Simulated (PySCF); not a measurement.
# C₄H₁₁AlO: a tour of settings, part 2 of 2

PySCF 2.14.0. Atoms count from 0.

## Step 5: Indirect couplings: BP86/6-311G** in tetrahydrofuran

Job settings and geometry (Å):

```
{"job": {"kind": "j", "xc": "BP86", "basis": "6-311G**", "solvent": "tetrahydrofuran", "grid": 4}, "charge": 0, "multiplicity": 1}
C      2.873159    -0.477616     0.078099
C      2.020542     0.228186    -0.668013
Al     0.545498     1.217765     0.256110
O     -0.941537     0.042397     0.002317
C     -1.038805    -1.220557    -0.614699
C     -2.147518     0.503721     0.568006
H      3.763926    -0.964544    -0.304251
H      2.702780    -0.601610     1.140400
H      2.288088     0.309247    -1.727252
H      0.526059     1.205141     1.830296
H     -0.119272     2.485829    -0.398872
H     -1.733888    -1.187471    -1.458776
H     -1.371948    -1.977307     0.101409
H     -0.038719    -1.465871    -0.968958
H     -2.485757    -0.166332     1.363233
H     -1.924661     1.485870     0.986450
H     -2.924945     0.595183    -0.195409
```

With the program's defaults for keys left out, this is: BP86/6-311G** indirect spin-spin coupling, non-relativistic, IEF-PCM tetrahydrofuran.

Log:

```text
coarse grid: 13880 points
cycle   1  E = -476.6368815793  dE =  2.783e-01  |g| = 6.742e-01  |ddm| = 2.979e+00
cycle   2  E = -476.4731014580  dE =  1.638e-01  |g| = 1.091e+00  |ddm| = 1.369e+00
cycle   3  E = -476.7376568944  dE = -2.646e-01  |g| = 1.636e-01  |ddm| = 9.478e-01
cycle   4  E = -476.7420459493  dE = -4.389e-03  |g| = 7.452e-02  |ddm| = 1.293e-01
cycle   5  E = -476.7433000442  dE = -1.254e-03  |g| = 2.193e-02  |ddm| = 5.784e-02
cycle   6  E = -476.7433959436  dE = -9.590e-05  |g| = 1.141e-02  |ddm| = 1.961e-02
cycle   7  E = -476.7434283662  dE = -3.242e-05  |g| = 1.137e-03  |ddm| = 8.382e-03
cycle   8  E = -476.7434286992  dE = -3.331e-07  |g| = 4.351e-04  |ddm| = 1.202e-03
final grid: 344176 points
cycle   9  E = -476.7425461187  dE = -4.612e-05  |g| = 8.663e-03  |ddm| = 2.905e-02
cycle  10  E = -476.7425211295  dE =  2.499e-05  |g| = 1.415e-02  |ddm| = 1.127e-02
cycle  11  E = -476.7425587827  dE = -3.765e-05  |g| = 1.917e-03  |ddm| = 7.523e-03
cycle  12  E = -476.7425595227  dE = -7.400e-07  |g| = 5.225e-04  |ddm| = 1.654e-03
cycle  13  E = -476.7425595533  dE = -3.063e-08  |g| = 2.768e-04  |ddm| = 4.758e-04
cycle  14  E = -476.7425595699  dE = -1.664e-08  |g| = 6.018e-05  |ddm| = 2.042e-04
cycle  15  E = -476.7425595623  dE =  7.671e-09  |g| = 6.410e-06  |ddm| = 5.085e-05
cycle  16  E = -476.7425595623  dE = -8.868e-12  |g| = 2.314e-06  |ddm| = 5.726e-06
converged SCF energy = -476.7425595623

Indirect spin-spin couplings (Hz)
  i      j    bonds     total        FC       PSO       DSO        SD
  0 C    1 C    1     47.468    57.093    -9.753     0.128         -
  0 C    2 Al   2      3.939     3.603     0.352    -0.015         -
  0 C    3 O    3     -0.523    -0.507    -0.020     0.004         -
  0 C    6 H    1    130.224   129.318     0.328     0.577         -
  0 C    7 H    1    130.894   129.894     0.370     0.630         -
  0 C    8 H    2     -5.526    -3.380    -1.697    -0.449         -
  0 C    9 H    3      1.923     2.032    -0.104    -0.005         -
  0 C   10 H    3      3.758     3.937     0.162    -0.341         -
  0 C   13 H    5      0.166     0.051    -0.101     0.216         -
  1 C    2 Al   1     97.728    99.185    -1.575     0.118         -
  1 C    3 O    2     -3.737    -3.767     0.055    -0.025         -
  1 C    4 C    3      1.250     1.237    -0.019     0.032         -
  1 C    5 C    3      1.913     1.956     0.021    -0.064         -
  1 C    6 H    2     -3.055    -1.116    -1.353    -0.586         -
  1 C    7 H    2      4.935     6.875    -1.464    -0.477         -
  1 C    8 H    1    113.701   112.763     0.188     0.749         -
  1 C    9 H    2      8.459     8.749    -0.112    -0.178         -
  1 C   10 H    2     10.260    10.497    -0.064    -0.174         -
  1 C   13 H    4      0.206    -0.067    -0.250     0.524         -
  1 C   14 H    4      0.234     0.315     0.142    -0.223         -
  1 C   15 H    4      0.535     0.675     0.082    -0.222         -
  1 C   16 H    4      0.287     0.359     0.143    -0.216         -
  2 Al   4 C    2      0.891     1.153    -0.207    -0.055         -
  2 Al   5 C    2      3.471     3.536    -0.043    -0.022         -
  2 Al   6 H    3     19.993    20.026     0.314    -0.348         -
  2 Al   7 H    3     12.067    12.041    -0.077     0.104         -
  2 Al   8 H    2     17.137    17.338     0.016    -0.217         -
  2 Al   9 H    1    201.975   203.186    -1.600     0.389         -
  2 Al  10 H    1    191.077   192.248    -1.548     0.376         -
  2 Al  11 H    3      0.800     0.913     0.206    -0.318         -
  2 Al  12 H    3      0.748     0.861     0.205    -0.318         -
  2 Al  13 H    3      1.181     1.211    -0.095     0.065         -
  2 Al  14 H    3      0.653     0.740     0.200    -0.287         -
  2 Al  15 H    3      1.710     1.630    -0.178     0.258         -
  2 Al  16 H    3      1.028     1.110     0.231    -0.313         -
  3 O    4 C    1     17.886    19.211    -1.186    -0.140         -
  3 O    5 C    1     18.179    19.543    -1.226    -0.139         -
  3 O    6 H    4     -0.365    -0.376    -0.087     0.098         -
  3 O    8 H    3     -0.378    -0.374    -0.037     0.033         -
  3 O    9 H    2     -7.481    -7.525     0.118    -0.074         -
  3 O   10 H    2     -6.951    -6.980     0.102    -0.073         -
  3 O   11 H    2     -2.175    -1.688    -0.563     0.076         -
  3 O   12 H    2     -1.868    -1.365    -0.578     0.076         -
  3 O   13 H    2     -7.562    -6.837    -0.709    -0.017         -
  3 O   14 H    2     -1.972    -1.443    -0.608     0.079         -
  3 O   15 H    2     -8.421    -7.613    -0.800    -0.008         -
  3 O   16 H    2     -1.977    -1.445    -0.611     0.080         -
  4 C    5 C    2     -0.367    -0.045    -0.276    -0.046         -
  4 C    6 H    5     -0.166    -0.137     0.091    -0.120         -
  4 C    7 H    5     -0.186    -0.177     0.003    -0.012         -
  4 C    9 H    3      0.210     0.305     0.169    -0.264         -
  4 C   10 H    3      0.438     0.542     0.188    -0.292         -
  4 C   11 H    1    125.794   124.822     0.155     0.817         -
  4 C   12 H    1    125.373   124.401     0.152     0.821         -
  4 C   13 H    1    122.148   121.193     0.103     0.853         -
  4 C   14 H    3      1.565     1.590     0.045    -0.070         -
  4 C   15 H    3      9.055     9.189     0.487    -0.622         -
  4 C   16 H    3      1.743     1.766     0.032    -0.056         -
  5 C    6 H    5      0.227     0.287     0.185    -0.245         -
  5 C    8 H    4      0.169     0.246     0.191    -0.268         -
  5 C    9 H    3      1.431     1.406    -0.038     0.063         -
  5 C   10 H    3      2.195     2.165    -0.044     0.074         -
  5 C   11 H    3      1.489     1.521     0.041    -0.073         -
  5 C   12 H    3      1.909     1.932     0.021    -0.044         -
  5 C   13 H    3      9.116     9.253     0.476    -0.612         -
  5 C   14 H    1    126.159   125.178     0.156     0.824         -
  5 C   15 H    1    120.294   119.267     0.161     0.866         -
  5 C   16 H    1    126.353   125.376     0.154     0.823         -
  6 H    7 H    2      3.523     3.700     3.092    -3.269         -
  6 H    8 H    3     12.727    13.189     0.103    -0.565         -
  6 H    9 H    4     -0.534    -0.281     0.781    -1.033         -
  6 H   10 H    4      1.607     2.043     0.791    -1.227         -
  6 H   15 H    6     -0.224     0.036     0.641    -0.901         -
  6 H   16 H    6     -0.212    -0.013     0.687    -0.887         -
  7 H    8 H    3     16.951    17.918     2.209    -3.175         -
  7 H   11 H    6     -0.157     0.015     0.698    -0.871         -
  7 H   15 H    6     -0.212    -0.004     0.181    -0.389         -
  7 H   16 H    6     -0.223    -0.008     0.634    -0.848         -
  8 H    9 H    3      2.448     3.180     1.052    -1.784         -
  8 H   10 H    3     -0.827    -0.622     0.205    -0.410         -
  8 H   13 H    5      0.325     0.066    -0.712     0.971         -
  8 H   14 H    5     -0.297    -0.037     0.822    -1.082         -
  8 H   15 H    5     -0.371    -0.035     0.618    -0.954         -
  9 H   10 H    2     11.772    12.810     0.401    -1.439         -
  9 H   11 H    4     -0.234     0.169     1.098    -1.502         -
  9 H   12 H    4     -0.274    -0.138     0.354    -0.490         -
  9 H   13 H    4     -0.271     0.097     0.378    -0.746         -
  9 H   16 H    4     -0.475    -0.201     1.059    -1.333         -
 10 H   11 H    4     -0.299    -0.136     0.420    -0.584         -
 10 H   13 H    4     -0.272     0.151     0.476    -0.899         -
 10 H   14 H    4     -0.417    -0.161     1.024    -1.281         -
 11 H   12 H    2     -6.850    -6.640     2.193    -2.404         -
 11 H   13 H    2    -10.200    -9.998     2.138    -2.340         -
 11 H   14 H    4      0.469     0.624     0.760    -0.914         -
 11 H   15 H    4     -0.563    -0.265     1.531    -1.829         -
 11 H   16 H    4      0.321     0.106    -1.060     1.275         -
 12 H   13 H    2    -10.417   -10.219     2.114    -2.313         -
 12 H   14 H    4      0.313     0.086    -1.102     1.329         -
 12 H   15 H    4     -0.533    -0.232     1.556    -1.857         -
 12 H   16 H    4      0.514     0.638     0.610    -0.735         -
 13 H   14 H    4     -0.543    -0.244     1.487    -1.786         -
 13 H   15 H    4      1.187     1.530     1.758    -2.101         -
 13 H   16 H    4     -0.565    -0.259     1.540    -1.846         -
 14 H   15 H    2    -10.239   -10.077     2.149    -2.312         -
 14 H   16 H    2     -6.610    -6.401     2.236    -2.444         -
 15 H   16 H    2    -10.346   -10.177     2.158    -2.327         -
```

Wall time 26 s (1 thread of Intel Xeon 6975P-C, shared host); peak memory 0.68 GiB.

This basis has no tight s functions, so the Fermi-contact terms are rough.

In short: J(Al2,H9) 196.5 Hz, J(C0,H7) 130.9 Hz, J(C0,H6) 130.2 Hz (means over like pairs).

## Step 6: TDDFT and polarisability: PBE0/pcSseg-0

Same as in step 5 but for these lines:

```diff
@@ -1,2 +1,2 @@
-{"job": {"kind": "j", "xc": "BP86", "basis": "6-311G**", "solvent": "tetrahydrofuran", "grid": 4}, "charge": 0, "multiplicity": 1}
+{"job": {"kind": "uv", "xc": "PBE0", "basis": "pcSseg-0", "nstates": 6, "ntriplets": 2, "tda": false}, "charge": 0, "multiplicity": 1}
 C      2.873159    -0.477616     0.078099
```

With the program's defaults for keys left out, this is: TDDFT PBE0/pcSseg-0, vertical, gas phase, core orbitals frozen in the response.

Log:

```text
coarse grid: 13880 points
cycle   1  E = -475.4252995655  dE =  3.128e-01  |g| = 4.081e-01  |ddm| = 3.737e+00
cycle   2  E = -475.4132768370  dE =  1.202e-02  |g| = 4.948e-01  |ddm| = 8.805e-01
cycle   3  E = -475.4641649887  dE = -5.089e-02  |g| = 6.911e-02  |ddm| = 5.149e-01
cycle   4  E = -475.4650318379  dE = -8.668e-04  |g| = 3.202e-02  |ddm| = 9.031e-02
cycle   5  E = -475.4652930759  dE = -2.612e-04  |g| = 8.282e-03  |ddm| = 3.656e-02
cycle   6  E = -475.4653085618  dE = -1.549e-05  |g| = 2.393e-03  |ddm| = 9.637e-03
cycle   7  E = -475.4653100031  dE = -1.441e-06  |g| = 1.686e-04  |ddm| = 2.902e-03
final grid: 127024 points
cycle   8  E = -475.4591995704  dE = -1.906e-05  |g| = 5.788e-03  |ddm| = 2.220e-02
cycle   9  E = -475.4591981134  dE =  1.457e-06  |g| = 6.548e-03  |ddm| = 1.072e-02
cycle  10  E = -475.4592076305  dE = -9.517e-06  |g| = 6.947e-04  |ddm| = 5.398e-03
cycle  11  E = -475.4592077237  dE = -9.323e-08  |g| = 7.022e-05  |ddm| = 7.195e-04
cycle  12  E = -475.4592077244  dE = -7.027e-10  |g| = 4.679e-05  |ddm| = 1.281e-04
cycle  13  E = -475.4592077250  dE = -5.422e-10  |g| = 1.199e-05  |ddm| = 5.522e-05
converged SCF energy = -475.4592077250

Static polarisability (au): isotropic 65.161, principal 51.478 63.326 80.680

Singlet excitations
state   eV       nm        f      main configurations
  1   5.9909    207.0   0.00703   H-1->L 0.57, H->L 0.27, H-2->L 0.13
  2   6.2327    198.9   0.00633   H->L 0.72, H-1->L 0.21
  3   7.1267    174.0   0.22761   H-2->L 0.72, H-1->L 0.16
  4   7.6230    162.6   0.01874   H->L+1 0.43, H-1->L+1 0.30, H-1->L+2 0.09
  5   7.7506    160.0   0.00961   H->L+1 0.47, H-1->L+1 0.36
  6   8.1071    152.9   0.01375   H->L+2 0.70, H-2->L+1 0.11, H->L+3 0.09

Triplet excitations (Tamm-Dancoff, eV): 4.3826 5.3629
```

Wall time 5.4 s (1 thread of Intel Xeon 6975P-C, shared host); peak memory 0.53 GiB.

In short: HOMO -7.21 eV, LUMO 0.20 eV; lowest singlet 5.99 eV.

## Step 7: Comparing the runs: spin-spin couplings

Couplings (Hz), each a mean over the pairs like the one named, with basis size and wall time:

| run | Al2–H9 | C0–H7 | C0–H6 | C4–H11 | C1–H8 | C1–Al2 | C0–C1 | functions | time |
| --- | --- | --- | --- | --- | --- | --- | --- | --- | --- |
| HSE06/def2-SVPD | 184.8 | 195.2 | 195.5 | 182.7 | 171.0 | 132.5 | 148.0 | 215 | 41 s |
| BP86/6-311G** in tetrahydrofuran | 196.5 | 130.9 | 130.2 | 124.4 | 113.7 | 97.7 | 47.5 | 182 | 26 s |

## Step 8: Run by run: electronic excitations

Excitations and ground-state properties, with basis size and wall time:

| run | lowest singlet (eV) | brightest (eV) | f | gap (eV) | α (Å³) | μ (D) | functions | time |
| --- | --- | --- | --- | --- | --- | --- | --- | --- |
| X3LYP/def2-SVPD | 5.60 | 6.30 | 0.023 | 6.80 | 12.63 | 4.97 | 215 | 19 s |
| PBE0/pcSseg-0 | 5.99 | 7.13 | 0.228 | 7.41 | 9.66 | 5.47 | 80 | 5.4 s |

## Step 9: Results

The summary covers parts 1 to 2.

| quantity | value |
| --- | --- |
| largest coupling of the table (HSE06/def2-SVPD) | ¹J(C,H) C0–H6, 195.5 Hz |
| lowest singlet (X3LYP/def2-SVPD) | 5.60 eV (221 nm), f = 0.005 |
| brightest single state of those computed | state 3, 6.30 eV, f = 0.023 |
| ¹³C shifts against TMS (PBE0/pcSseg-0, means over atoms taken as alike) | 158.6, 156.6, 64.9 ppm |
| ¹H shifts against TMS (PBE0/pcSseg-0, means over atoms taken as alike) | 7.22, 7.09, 6.71, 5.26, 3.96 ppm |
| ¹⁷O shifts against H2O (PBE0/pcSseg-0) | -30.9 ppm |
| shieldings of Al (PBE0/pcSseg-0) | Al2 395.1 ppm |
| range of J(Al2,H9), mean over like pairs | 184.8 to 196.5 Hz |
| range of the lowest singlet | 5.60 to 5.99 eV |

**Reading.** Single values in the summary come from the first sound run of each kind (HSE06/def2-SVPD; X3LYP/def2-SVPD; PBE0/pcSseg-0), which need not be the best level. In the run at HSE06/def2-SVPD, the largest coupling of the table is C0–H6, 195.5 Hz, of which the Fermi-contact term gives 194.9 Hz. Couplings across rotatable bonds belong to this one conformer; where others are populated, the observed values are averages. The lowest singlet, at 5.60 eV, is HOMO−1→LUMO 0.44, HOMO→LUMO 0.38 and is weak; of the 3 states computed, the strongest absorption comes from state 3 at 6.30 eV (the last computed, so partners may be missing). At PBE0/pcSseg-0: Shielding is most anisotropic at C1 (span 293 ppm, paramagnetic term -224 ppm). The coupling Al2–H9, as a mean over pairs of its kind, runs from 184.8 Hz (HSE06/def2-SVPD) to 196.5 Hz (BP86/6-311G** in tetrahydrofuran). The lowest singlet runs from 5.60 eV (X3LYP/def2-SVPD) to 5.99 eV (PBE0/pcSseg-0), while the orbital gap spans 6.80 to 7.41 eV. The lowest state need not be the same one in every run. The runs solved for a few states only, so the brightest column depends on that window. Couplings from bases without tight functions are rough.
